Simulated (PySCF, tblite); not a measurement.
# C₄H₁₅AsOSi₂: geometry, infrared bands and NMR shifts

Wanted: the infrared bands and NMR shifts of C₄H₁₅AsOSi₂ (`CC[C@@H](C)[AsH][SiH2]O[SiH3]`), by calculation.

Programs: tblite 0.8.0 and PySCF 2.14.0, with density-fitted response routines of our own. Each step states its level of theory. These are calculated values for one molecule in the gas phase, unless marked as measured. Atoms are numbered from 0 throughout.

**1. Starting geometry**

23 atoms, charge 0, multiplicity 1; geometry from: force field or distance geometry start.

Bonds of the start (Å): C0–C1 1.50, C1–C2 1.52, C2–C3 1.51, C2–As4 1.94, As4–Si5 2.31, Si5–O6 1.73, O6–Si7 1.71, C0–H8 1.12, C0–H9 1.10, C0–H10 1.12, C1–H11 1.11, C1–H12 1.12, C2–H13 1.12, C3–H14 1.10, C3–H15 1.10, C3–H16 1.12, As4–H17 1.57, Si5–H18 1.48, Si5–H19 1.45, Si7–H20 1.47, Si7–H21 1.48, Si7–H22 1.46.

**2. Geometry optimisation with GFN2-xTB**

Job settings and geometry (Å):

```
{"job": {"kind": "relax", "xc": "GFN2-xTB", "basis": "xTB"}, "charge": 0, "multiplicity": 1}
C     -3.165000     1.042700     0.388600
C     -2.454500     0.109900    -0.542900
C     -1.491200    -0.829800     0.153600
C     -0.859300    -1.689800    -0.912700
As    -0.186700     0.023700     1.306500
Si     1.658100     0.836700     0.185300
O      3.025400     0.577500     1.211100
Si     4.488000     0.486900     0.334900
H     -3.619200     1.837700    -0.253700
H     -2.540500     1.506500     1.159500
H     -4.026900     0.498200     0.842100
H     -2.000000     0.636000    -1.402200
H     -3.251100    -0.541900    -0.976200
H     -2.115100    -1.518400     0.776200
H     -1.617100    -2.019000    -1.644000
H     -0.040300    -1.140100    -1.409900
H     -0.395400    -2.555400    -0.380000
H      0.330800    -1.082900     2.297100
H      1.579400     2.303500    -0.018700
H      1.913800     0.196600    -1.092600
H      5.567400    -0.071100     1.156500
H      4.280800    -0.407100    -0.828800
H      4.913700     1.826700    -0.066900
```

The run is started by

```bash
$ OMP_NUM_THREADS=1 python probes_run.py task.json out
```

The driver reads the jobs from task.json and runs them one after another.

Log:

```text
step      E/eV     max force
  0    -712.20952    2.599
  1    -712.53989    1.903
  2    -712.78402    1.028
  3    -712.88459    0.934
  4    -713.01605    0.568
  5    -713.05035    0.537
  6    -713.09043    0.466
  7    -713.11856    0.455
  8    -713.14881    0.514
  9    -713.17597    0.468
 10    -713.20325    0.410
 11    -713.23277    0.454
 12    -713.26356    0.593
 13    -713.28818    0.422
 14    -713.31055    0.296
 15    -713.33433    0.364
 16    -713.35736    0.486
 17    -713.37821    0.420
 18    -713.39505    0.280
 19    -713.40923    0.287
 20    -713.42465    0.332
 21    -713.43982    0.357
 22    -713.45100    0.188
 23    -713.45942    0.228
 24    -713.46780    0.243
 25    -713.47670    0.307
 26    -713.48438    0.210
 27    -713.49017    0.166
 28    -713.49545    0.174
 29    -713.50123    0.249
 30    -713.50685    0.232
 31    -713.51135    0.173
 32    -713.51520    0.158
 33    -713.51941    0.220
 34    -713.52393    0.251
 35    -713.52750    0.171
 36    -713.52963    0.091
 37    -713.53084    0.082
 38    -713.53202    0.111
 39    -713.53328    0.099
 40    -713.53455    0.082
 41    -713.53591    0.093
 42    -713.53745    0.110
 43    -713.53891    0.103
 44    -713.53998    0.061
 45    -713.54067    0.055
 46    -713.54124    0.053
 47    -713.54183    0.057
 48    -713.54242    0.055
 49    -713.54290    0.054
 50    -713.54330    0.047
 51    -713.54373    0.055
 52    -713.54427    0.052
 53    -713.54496    0.065
 54    -713.54571    0.066
 55    -713.54650    0.063
 56    -713.54741    0.073
 57    -713.54856    0.072
 58    -713.54986    0.070
 59    -713.55104    0.068
 60    -713.55197    0.066
 61    -713.55282    0.073
 62    -713.55369    0.061
 63    -713.55458    0.061
 64    -713.55543    0.057
 65    -713.55630    0.055
 66    -713.55732    0.073
 67    -713.55855    0.079
 68    -713.55983    0.071
 69    -713.56097    0.065
 70    -713.56196    0.062
 71    -713.56293    0.063
 72    -713.56383    0.073
 73    -713.56466    0.067
 74    -713.56554    0.075
 75    -713.56653    0.085
 76    -713.56739    0.079
 77    -713.56792    0.069
 78    -713.56841    0.046
 79    -713.56879    0.038
 80    -713.56915    0.051
 81    -713.56963    0.045
 82    -713.57012    0.049
 83    -713.57067    0.055
 84    -713.57148    0.067
 85    -713.57272    0.089
 86    -713.57389    0.120
 87    -713.57477    0.097
 88    -713.57609    0.089
 89    -713.57762    0.079
 90    -713.57905    0.076
 91    -713.58058    0.076
 92    -713.58156    0.057
 93    -713.58212    0.052
 94    -713.58243    0.098
 95    -713.58297    0.046
 96    -713.58344    0.030
 97    -713.58380    0.037
 98    -713.58417    0.046
 99    -713.58456    0.044
100    -713.58497    0.039
101    -713.58535    0.040
102    -713.58570    0.039
103    -713.58604    0.043
104    -713.58632    0.048
105    -713.58656    0.049
106    -713.58682    0.045
107    -713.58720    0.045
108    -713.58775    0.057
109    -713.58841    0.049
110    -713.58908    0.050
111    -713.58980    0.056
112    -713.59075    0.081
113    -713.59212    0.125
114    -713.59380    0.127
115    -713.59528    0.106
116    -713.59631    0.081
117    -713.59731    0.074
118    -713.59814    0.063
119    -713.59893    0.047
120    -713.59989    0.054
121    -713.60072    0.059
122    -713.60143    0.063
123    -713.60191    0.049
124    -713.60251    0.045
125    -713.60297    0.048
126    -713.60339    0.051
127    -713.60381    0.048
128    -713.60446    0.061
129    -713.60511    0.070
130    -713.60600    0.075
131    -713.60703    0.063
132    -713.60824    0.071
133    -713.60929    0.104
134    -713.61022    0.082
135    -713.61101    0.071
136    -713.61175    0.056
137    -713.61231    0.073
138    -713.61324    0.076
139    -713.61404    0.072
140    -713.61478    0.072
141    -713.61549    0.058
142    -713.61623    0.067
143    -713.61681    0.045
144    -713.61728    0.059
145    -713.61763    0.039
146    -713.61802    0.049
147    -713.61834    0.061
148    -713.61878    0.052
149    -713.61916    0.039
150    -713.61950    0.041
151    -713.61987    0.038
152    -713.62035    0.037
153    -713.62089    0.045
154    -713.62138    0.048
155    -713.62178    0.043
156    -713.62214    0.039
157    -713.62248    0.040
158    -713.62277    0.046
159    -713.62304    0.043
160    -713.62332    0.028
161    -713.62357    0.030
162    -713.62380    0.035
163    -713.62401    0.048
164    -713.62421    0.048
165    -713.62443    0.034
166    -713.62465    0.030
167    -713.62484    0.034
168    -713.62502    0.042
169    -713.62519    0.041
170    -713.62535    0.026
171    -713.62546    0.018
172    -713.62554    0.021
173    -713.62563    0.024
174    -713.62573    0.023
175    -713.62582    0.018
176    -713.62590    0.018
177    -713.62598    0.020
178    -713.62606    0.019
179    -713.62614    0.019
180    -713.62621    0.020
181    -713.62626    0.021
182    -713.62630    0.017
183    -713.62635    0.011
184    -713.62638    0.009
```

Along the way: (not every step is listed)

```csv
step,energy from step 0 (eV),largest force (eV/Å)
0,0.0000,2.5990
1,-0.3304,1.9028
2,-0.5745,1.0281
3,-0.6751,0.9336
4,-0.8065,0.5676
5,-0.8408,0.5366
6,-0.8809,0.4658
7,-0.9090,0.4548
8,-0.9393,0.5137
25,-1.2672,0.3073
42,-1.3279,0.1100
59,-1.3415,0.0677
76,-1.3579,0.0789
93,-1.3726,0.0525
110,-1.3796,0.0501
127,-1.3943,0.0481
144,-1.4078,0.0587
161,-1.4140,0.0298
178,-1.4165,0.0194
179,-1.4166,0.0190
180,-1.4167,0.0197
181,-1.4167,0.0207
182,-1.4168,0.0171
183,-1.4168,0.0107
184,-1.4169,0.0091
```

Close pairs (by a distance rule), those that changed most:

```csv
bond,before (Å),after (Å),change (Å)
Si5–O6,1.729,1.632,-0.097
O6–Si7,1.707,1.613,-0.094
C2–As4,1.939,2.010,+0.072
As4–H17,1.573,1.509,-0.064
C0–H8,1.118,1.088,-0.031
C3–H16,1.117,1.091,-0.027
C0–H10,1.116,1.089,-0.027
C0–C1,1.498,1.523,+0.025
```

The next job starts from the end point, and lists it.

**3. Harmonic vibrations with GFN2-xTB**

Job settings and geometry (Å):

```
{"job": {"kind": "ir", "xc": "GFN2-xTB", "basis": "xTB"}, "charge": 0, "multiplicity": 1}
C     -2.557239     1.215082     0.629978
C     -2.176166     0.163472    -0.403516
C     -1.369915    -0.980411     0.209458
C     -1.007055    -2.017908    -0.846067
As     0.240323    -0.285390     1.192334
Si     1.225290     0.916046    -0.525180
O      2.781966     1.197480    -0.123419
Si     4.047597     0.655437     0.717229
H     -3.206607     1.969802     0.192032
H     -1.663518     1.712578     1.016010
H     -3.080784     0.751399     1.465123
H     -1.594153     0.631183    -1.203632
H     -3.087690    -0.241827    -0.855446
H     -2.007485    -1.469622     0.959770
H     -1.902347    -2.386790    -1.348452
H     -0.348456    -1.589016    -1.600815
H     -0.501340    -2.869535    -0.389486
H      1.076096    -1.513157     0.927691
H      0.688669     2.280241    -0.659826
H      1.308951     0.333018    -1.875779
H      3.563507     0.155703     2.012170
H      4.661058    -0.428899    -0.051740
H      4.904545     1.828098     0.844581
```

Log:

```text
mode    cm-1     km/mol
  1      23.1      0.29
  2      33.4      0.74
  3      54.2      0.06
  4      72.1      0.14
  5      72.7      2.61
  6     105.9      0.27
  7     119.6      0.52
  8     193.0      2.37
  9     202.8      2.20
 10     223.5      0.26
 11     236.7      0.25
 12     280.6      4.33
 13     351.0      2.68
 14     366.3     10.77
 15     405.5     23.12
 16     445.7      1.19
 17     531.0     13.46
 18     578.6     16.15
 19     602.7     46.83
 20     623.1      1.16
 21     637.2     84.80
 22     645.2     60.65
 23     741.4    434.45
 24     748.0    139.10
 25     759.7    301.47
 26     789.6    266.85
 27     801.9    313.21
 28     826.8    291.36
 29     834.3      2.74
 30     892.7      0.01
 31     980.2      6.92
 32    1021.9      9.07
 33    1061.5      2.27
 34    1070.0    472.03
 35    1070.7     94.86
 36    1118.7      1.82
 37    1163.7      1.08
 38    1229.2      4.28
 39    1275.6      8.04
 40    1296.4      1.23
 41    1351.8      0.61
 42    1405.7      4.49
 43    1412.1      6.92
 44    1481.1      1.01
 45    1492.6      1.85
 46    1493.1      3.64
 47    1496.8      0.98
 48    1502.3      4.50
 49    1867.0    621.32
 50    2136.6    357.35
 51    2165.4    211.34
 52    2180.8    349.91
 53    2243.0    296.78
 54    2298.2    292.22
 55    2863.9     67.91
 56    2930.6     51.45
 57    2952.7     36.57
 58    2958.9     93.09
 59    2986.2     82.61
 60    2993.9     39.66
 61    3008.7     18.04
 62    3013.4     43.53
 63    3032.7     33.22
```

The strongest bands and the atoms that carry them (share of the mass-weighted mode):

```csv
cm⁻¹,km/mol,atoms
741,434.4,"H17 37 %, H18 20 %, H19 16 %"
760,301.5,"H22 54 %, H21 22 %, H20 11 %"
802,313.2,"H18 46 %, H19 45 %"
1070,472.0,"O6 68 %, Si7 10 %"
1867,621.3,H17 99 %
2137,357.4,"H19 82 %, H18 13 %"
2181,349.9,H20 94 %
2243,296.8,H21 95 %
```

**4. Shielding tensors: PBE0/pcSseg-1**

Settings changed since step 3:

```diff
@@ -1,2 +1,2 @@
-{"job": {"kind": "ir", "xc": "GFN2-xTB", "basis": "xTB"}, "charge": 0, "multiplicity": 1}
+{"job": {"kind": "nmr", "xc": "PBE0", "basis": "pcSseg-1"}, "charge": 0, "multiplicity": 1}
 C     -2.557239     1.215082     0.629978
```

Level: GIAO PBE0/pcSseg-1 NMR shielding, non-relativistic, gas phase.

Log:

```text
coarse grid: 83136 points
cycle   1  E = -3050.3773203146  dE = -2.202e-01  |g| = 1.062e+00  |ddm| = 4.287e+00
cycle   2  E = -3050.1485923130  dE =  2.287e-01  |g| = 1.442e+00  |ddm| = 1.801e+00
cycle   3  E = -3050.5111151935  dE = -3.625e-01  |g| = 2.606e-01  |ddm| = 1.403e+00
cycle   4  E = -3050.5223590590  dE = -1.124e-02  |g| = 6.327e-02  |ddm| = 2.195e-01
cycle   5  E = -3050.5230006635  dE = -6.416e-04  |g| = 2.137e-02  |ddm| = 6.995e-02
cycle   6  E = -3050.5231209880  dE = -1.203e-04  |g| = 5.774e-03  |ddm| = 2.652e-02
cycle   7  E = -3050.5231289849  dE = -7.997e-06  |g| = 1.408e-03  |ddm| = 5.703e-03
final grid: 173552 points
cycle   8  E = -3050.5232638341  dE =  8.666e-09  |g| = 1.611e-03  |ddm| = 3.812e-03
cycle   9  E = -3050.5232635140  dE =  3.201e-07  |g| = 1.971e-03  |ddm| = 2.910e-03
cycle  10  E = -3050.5232644559  dE = -9.419e-07  |g| = 1.854e-04  |ddm| = 1.627e-03
cycle  11  E = -3050.5232644654  dE = -9.492e-09  |g| = 3.250e-05  |ddm| = 2.139e-04
cycle  12  E = -3050.5232644655  dE = -1.714e-10  |g| = 4.940e-06  |ddm| = 2.716e-05
converged SCF energy = -3050.5232644655

GIAO shielding tensors (ppm)
atom      isotropic    diamagn.    paramagn.     s11        s22        s33       span
  0 C      167.384     248.470     -81.086    157.554    162.470    182.129     24.575
  1 C      149.860     250.592    -100.732    139.687    142.648    167.244     27.556
  2 C      146.977     249.649    -102.672    129.983    153.698    157.250     27.267
  3 C      155.687     248.037     -92.350    129.268    153.900    183.893     54.625
  4 As    1660.814    2881.706   -1220.892   1445.933   1543.500   1993.010    547.077
  5 Si     360.584     879.738    -519.153    296.371    356.539    428.843    132.473
  6 O      335.685     399.869     -64.184    231.642    380.197    395.216    163.574
  7 Si     391.128     879.840    -488.711    352.323    358.516    462.546    110.223
  8 H       30.416      28.521       1.895     25.758     27.007     38.483     12.726
  9 H       30.408      31.869      -1.460     24.614     32.922     33.688      9.074
 10 H       30.694      30.179       0.515     26.682     28.496     36.903     10.221
 11 H       30.917      33.386      -2.469     27.702     30.483     34.565      6.863
 12 H       30.038      31.337      -1.300     24.731     28.651     36.730     11.999
 13 H       29.637      33.806      -4.169     26.335     27.224     35.351      9.016
 14 H       30.296      30.078       0.218     25.306     27.268     38.313     13.007
 15 H       30.015      31.840      -1.826     25.419     30.100     34.526      9.108
 16 H       30.053      31.240      -1.186     25.137     28.455     36.568     11.431
 17 H       29.051      34.123      -5.072     22.026     26.305     38.822     16.796
 18 H       25.888      30.238      -4.350     21.055     26.536     30.073      9.017
 19 H       25.491      30.491      -5.000     20.921     26.156     29.396      8.475
 20 H       26.691      30.201      -3.510     22.276     27.214     30.582      8.306
 21 H       26.690      29.037      -2.347     23.285     24.863     31.923      8.637
 22 H       26.699      27.743      -1.043     22.942     24.589     32.568      9.626
```

Run time: 2.1 min. Hardware: 1 thread of Arm Neoverse N1, shared host; peak memory 1.1 GiB.

The references, computed at this level on geometries of the same kind, shield at (ppm): 1H TMS 31.72, 13C TMS 186.9, 29Si TMS 349.2, 17O H2O 336.1, 75As AsH3 1989. Their shielding less the atom's gives the shift. The references are single molecules in the gas phase, so shifts against H2O, NH3, PH3, H3PO4 or CFCl3 are not on the usual liquid scales and can be off by tens of ppm. Shifts against hydride references such as AlH4− lie on their own scale. Atoms listed in one row are averaged.

```csv
atoms,environment,σ (ppm),δ (ppm)
C2,sp3 CH bonded to As,147.0,39.9
C1,sp3 CH2,149.9,37.1
C3,methyl carbon,155.7,31.2
C0,methyl carbon,167.4,19.5
H19,"hydrogen on a silicon bonded to As, O",25.49,6.23
H18,"hydrogen on a silicon bonded to As, O",25.89,5.83
"H20, H21, H22",hydrogen on a silicon bonded to O,26.69,5.02
H17,"hydrogen on an arsenic bonded to C, Si",29.05,2.67
H13,hydrogen on an sp3 CH bonded to As,29.64,2.08
H12,hydrogen on an sp3 CH2,30.04,1.68
"H14, H15, H16",hydrogen on a methyl carbon,30.12,1.60
"H8, H9, H10",hydrogen on a methyl carbon,30.51,1.21
H11,hydrogen on an sp3 CH2,30.92,0.80
As4,"arsenic bonded to C, Si, H",1661,328
Si5,"silicon bonded to As, O, 2 H",360.6,-11.4
Si7,"silicon bonded to O, 3 H",391.1,-42.0
O6,oxygen bonded to 2 Si,335.7,0.4
```

Charges from the same density, by scheme (e):

```csv
atoms,Mulliken,IAO,Hirshfeld,ESP fit
C0,-0.26,-0.41,-0.12,-0.41
C1,-0.25,-0.24,-0.07,0.00
C2,-0.46,-0.24,-0.06,0.30
C3,-0.18,-0.41,-0.12,-0.63
As4,-0.25,0.05,0.08,-0.37
Si5,0.79,0.79,0.32,0.58
O6,-0.73,-0.88,-0.31,-0.44
Si7,0.72,0.88,0.38,0.56
```

Mayer bond orders: C0–C1 1.06, C1–C2 0.99, C2–C3 1.02, C2–As4 0.96, As4–Si5 0.90, Si5–O6 0.91, O6–Si7 0.94.

**5. What came out**

| quantity | value |
| --- | --- |
| strongest single infrared mode (GFN2-xTB) | 1867 cm⁻¹, 621 km/mol |
| zero-point energy (GFN2-xTB) | 108.3 kcal/mol |
| 13C shifts against TMS (PBE0/pcSseg-1) | 39.9, 37.1, 31.2, 19.5 ppm |
| 1H shifts against TMS (PBE0/pcSseg-1, means over atoms taken as alike) | 6.23, 5.83, 5.02, 2.67, 2.08, 1.68, 1.60, 1.21, 0.80 ppm |
| 75As shifts against AsH3 (PBE0/pcSseg-1) | 328 ppm |
| 29Si shifts against TMS (PBE0/pcSseg-1) | -11.4, -42.0 ppm |
| 17O shifts against H2O (PBE0/pcSseg-1) | 0.4 ppm |

What this shows: Over 184 steps the energy fell by 1.417 eV; of the close pairs, Si5–O6 changed most, 1.729 to 1.632 Å. No mode is imaginary among the 63: a minimum at this level. The strongest single mode, at 1867 cm⁻¹, moves mainly H17. Unscaled tight-binding wavenumbers are off by several per cent, some by more. Its intensities can rank the bands wrongly. At PBE0/pcSseg-1: The widest tensor belongs to As4: span 547 ppm, with a paramagnetic part of -1221 ppm. Spin-orbit coupling is left out, which matters for shieldings and couplings at and beside the heavy atoms.
